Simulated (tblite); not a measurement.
# C4H4O (but-3-ynal): GFN2-xTB

Aim: the electronic atomisation energy of C4H4O (but-3-ynal) at GFN2-xTB, from 4 runs. 

The results are computed with tblite 0.8.0.

18 further runs of the same task are left out: 18 set aside as unsound or not needed.

## 1. The structure to begin with

The species is C4H4O (9 atoms), meant as a singlet with charge 0. As SMILES, `C#CCC=O`. The shape is that of a GFN2-xTB optimisation. This is one conformer, not always the lowest.

Bond lengths: C1–C2 1.196 Å, C2–C3 1.447 Å, C3–C4 1.509 Å, C4–O5 1.196 Å, C1–H6 1.049 Å, C3–H7 1.093 Å, C3–H8 1.096 Å, C4–H9 1.107 Å. Some angles: C1–C2–C3 178.3°, C2–C3–C4 111.3°, C3–C4–O5 124.8°, C2–C1–H6 178.6°, C2–C3–H7 110.8°, C2–C3–H8 109.0°, C4–C3–H7 110.0°, C4–C3–H8 107.1°, C3–C4–H9 113.4°, O5–C4–H9 121.8°.

## 2. Energy and forces at GFN2-xTB

Input file input.xyz:

```xyz
9

C     -2.127190     0.091910    -0.140690
C     -0.988160    -0.204760     0.072680
C      0.402570    -0.533420     0.303050
C      1.316070     0.529510    -0.256000
O      2.343790     0.313780    -0.829360
H     -3.132960     0.328320    -0.320530
H      0.648840    -1.504870    -0.133130
H      0.584720    -0.580640     1.383130
H      0.952310     1.560160    -0.079160
```

Input file script.py:

```python
"""GFN2-xTB energy and gradient with ASE"""
import json
import numpy as np
from ase.io import read
from tblite.ase import TBLite
from ase.units import kJ, mol as mol_
from ase.units import Debye

mol = read("input.xyz")
start = mol.get_positions()

mol.calc = TBLite(method="GFN2-xTB", charge=0, accuracy=0.1, spin_polarization=1.0)
print(f"Energy: {mol.get_potential_energy() / (kJ / mol_):.6f} kJ/mol")
print(f"Dipole: {np.linalg.norm(mol.get_dipole_moment()) / Debye:.4f} D")
print("Charges:", np.round(mol.get_charges(), 4))
print("Forces (eV/angstrom):")
for a, F in zip(mol, mol.get_forces()):
    print(f"{a.symbol:<2} {F[0]:11.6f} {F[1]:11.6f} {F[2]:11.6f}")
json.dump(dict(energy=mol.get_potential_energy(), forces=mol.get_forces().tolist(), dipole=mol.get_dipole_moment().tolist(), charges=mol.get_charges().tolist(),
               symbols=mol.get_chemical_symbols(), start=start.tolist(), final=mol.positions.tolist()), open("results.json", "w"))
```

Command:

```console
$ python script.py
```

Log:

```text
------------------------------------------------------------
  cycle        total energy    energy error   density error
------------------------------------------------------------
      1     -14.42191607682  -1.4685017E+01   1.9853534E-01
      2     -14.54052961338  -1.1861354E-01   1.0294437E-01
      3     -14.53248005668   8.0495567E-03   6.7010762E-02
      4     -14.54081497325  -8.3349166E-03   3.8476725E-02
      5     -14.56477376163  -2.3958788E-02   6.4490035E-03
      6     -14.56498698978  -2.1322815E-04   3.1644053E-03
      7     -14.56510313783  -1.1614805E-04   7.6714226E-04
      8     -14.56510553232  -2.3944867E-06   2.9501060E-04
      9     -14.56510608541  -5.5309261E-07   4.2580769E-05
     10     -14.56510608746  -2.0532571E-09   3.5184552E-05
     11     -14.56510609971  -1.2250435E-08   5.2481320E-06
     12     -14.56510609983  -1.1393197E-10   1.6511091E-06
------------------------------------------------------------

 total:                                   0.015 sec
Energy: -38240.680804 kJ/mol
Dipole: 2.6517 D
Charges: [-0.1039 -0.0219 -0.0662  0.224  -0.3159  0.0852  0.085   0.0893  0.0245]
Forces (eV/angstrom):
C    -0.004217   -0.007327   -0.000644
C     0.003477    0.007487   -0.000022
C     0.002802   -0.001794    0.001401
C     0.004702   -0.003460   -0.006558
O    -0.005285    0.004218    0.007894
H    -0.001476    0.003150    0.001943
H     0.000223   -0.000447   -0.000304
H    -0.001784    0.000050   -0.001952
H     0.001558   -0.001877   -0.001760
```

Run time: 1.6 s. Hardware: 1 thread of Intel Xeon at 2.50GHz (Skylake/Cascade Lake), shared host; peak memory 0.086 GiB.

## 3. The C atom: a single-point energy at GFN2-xTB

Input file run.py:

```python
# GFN2-xTB single point
import json
import numpy as np
from tblite.interface import Calculator

symbols = ["C"]
numbers = np.array([6])
positions = np.array([
    [0.000000, 0.000000, 0.000000],
]) / 0.5291772

xtb = Calculator("GFN2-xTB", numbers, positions, charge=0, uhf=2)
xtb.set("accuracy", 0.1)
xtb.add("spin-polarization", 1.0)
res = xtb.singlepoint()

print(f"Total energy: {res.get('energy'):.8f} Eh")
eps = np.atleast_2d(res.get("orbital-energies")) * 27.211386
occ = np.atleast_2d(res.get("orbital-occupations"))
filled = occ.sum(axis=0) if eps.shape[0] == 1 else occ[0]
homo = np.nonzero(filled > 0.5)[0].max()
print(f"HOMO {eps[0, homo]:.4f} eV")
if homo + 1 < eps.shape[1]:
    print(f"LUMO {eps[0, homo + 1]:.4f} eV, gap {eps[0, homo + 1] - eps[0, homo]:.4f} eV")
mu = res.get("dipole") * 2.541746
print(f"Dipole moment: {np.linalg.norm(mu):.4f} D, components " + " ".join(f"{c:.4f}" for c in mu))
q = res.get("charges")
print("Charges:", " ".join(f"{s}{i + 1}={c:+.4f}" for i, (s, c) in enumerate(zip(symbols, q))))
out = {k: np.asarray(res.get(k)).tolist() for k in ("energy", "gradient", "charges", "dipole", "orbital-energies", "orbital-occupations")}
out.update(symbols=symbols, positions=(positions * 0.529177210903).tolist())
json.dump(out, open("results.json", "w"))
```

Run the same way, it converges to -1.83865 Eh (log not shown).

## 4. The H atom: a single-point energy at GFN2-xTB

Input file calc.py:

```python
import json
import numpy as np
from tblite.interface import Calculator

symbols = ["H"]
numbers = np.array([1])
positions = np.array([  # bohr
    [0.000000, 0.000000, 0.000000],
])

calc = Calculator("GFN2-xTB", numbers, positions, charge=0, uhf=1)
calc.set("verbosity", 0)
calc.set("accuracy", 0.1)
calc.add("spin-polarization", 1.0)
res = calc.singlepoint()

print(f"Energy: {res.get('energy') * 627.5095:.8f} kcal/mol")
eps = np.atleast_2d(res.get("orbital-energies")) * 27.211386
occ = np.atleast_2d(res.get("orbital-occupations"))
filled = occ.sum(axis=0) if eps.shape[0] == 1 else occ[0]
homo = np.nonzero(filled > 0.5)[0].max()
print(f"HOMO {eps[0, homo]:.4f} eV")
if homo + 1 < eps.shape[1]:
    print(f"LUMO {eps[0, homo + 1]:.4f} eV, gap {eps[0, homo + 1] - eps[0, homo]:.4f} eV")
mu = res.get("dipole") * 2.541746
print(f"|mu|: {np.linalg.norm(mu):.4f} D, components " + " ".join(f"{c:.4f}" for c in mu))
q = res.get("charges")
print("Charges:", " ".join(f"{s}{i + 1}={c:+.4f}" for i, (s, c) in enumerate(zip(symbols, q))))
out = {k: np.asarray(res.get(k)).tolist() for k in ("energy", "gradient", "charges", "dipole", "orbital-energies", "orbital-occupations")}
out.update(symbols=symbols, positions=(positions * 0.529177210903).tolist())
json.dump(out, open("results.json", "w"))
```

Command:

```console
$ python calc.py
```

Log:

```text
Energy: -269.38685642 kcal/mol
HOMO -12.6562 eV
|mu|: 0.0000 D, components 0.0000 0.0000 0.0000
Charges: H1=+0.0000
```

Run time: 0.39 s. Hardware: 1 thread of Intel Xeon at 2.50GHz (Skylake/Cascade Lake), shared host.

## 5. The O atom: a single-point energy at GFN2-xTB

Input file job.py:

```python
# GFN2-xTB single point
import json
import numpy as np
from tblite.interface import Calculator

symbols = ["O"]
numbers = np.array([8])
positions = np.array([  # bohr
    [0.000000, 0.000000, 0.000000],
])

calc = Calculator("GFN2-xTB", numbers, positions, charge=0, uhf=2)
calc.set("verbosity", 0)
calc.set("accuracy", 0.1)
calc.add("spin-polarization", 1.0)
wfn = calc.singlepoint()

print(f"E(total): {wfn.get('energy') * 2625.4996:.8f} kJ/mol")
eps = np.atleast_2d(wfn.get("orbital-energies")) * 27.211386
occ = np.atleast_2d(wfn.get("orbital-occupations"))
filled = occ.sum(axis=0) if eps.shape[0] == 1 else occ[0]
homo = np.nonzero(filled > 0.5)[0].max()
print("  MO   occupation   energy/eV")
for i in range(max(0, homo - 4), min(eps.shape[1], homo + 5)):
    print(f"{i + 1:4d} {filled[i]:10.4f} {eps[0, i]:12.4f}")
mu = wfn.get("dipole") * 2.541746
print(f"Dipole moment: {np.linalg.norm(mu):.4f} D, components " + " ".join(f"{c:.4f}" for c in mu))
q = wfn.get("charges")
print("Charges:", " ".join(f"{s}{i + 1}={c:+.4f}" for i, (s, c) in enumerate(zip(symbols, q))))
out = {k: np.asarray(wfn.get(k)).tolist() for k in ("energy", "gradient", "charges", "dipole", "orbital-energies", "orbital-occupations")}
out.update(symbols=symbols, positions=(positions * 0.529177210903).tolist())
json.dump(out, open("results.json", "w"))
```

Run the same way, it converges to -3.82331 Eh (log not shown).

## 6. Results

At GFN2-xTB:

| quantity | value |
| --- | --- |
| molecule: total energy | -14.56511 Eh |
| molecule: dipole moment | 2.65 D |
| molecule: largest force on an atom | 0.010 eV/Å |
| C atom: total energy | -1.83865 Eh |
| C atom: dipole moment | 0.00 D |
| C atom: HOMO energy (as the program lists it) | -14.11 eV |
| C atom: largest force on an atom | 0.000 eV/Å |
| H atom: total energy | -0.42930 Eh |
| H atom: dipole moment | 0.00 D |
| H atom: HOMO energy (as the program lists it) | -12.66 eV |
| H atom: largest force on an atom | 0.000 eV/Å |
| O atom: total energy | -3.82331 Eh |
| O atom: dipole moment | 0.00 D |
| O atom: HOMO energy (as the program lists it) | -17.02 eV |
| O atom: largest force on an atom | 0.000 eV/Å |
| electronic atomisation energy | 45.444 eV |

**Reading.** Taking the molecule apart into free atoms costs 45.44 eV (4385 kJ/mol), before zero-point energy and without spin-orbit coupling. Tight-binding and semi-empirical models aren't fitted to free atoms, so this value can be far from the true one.
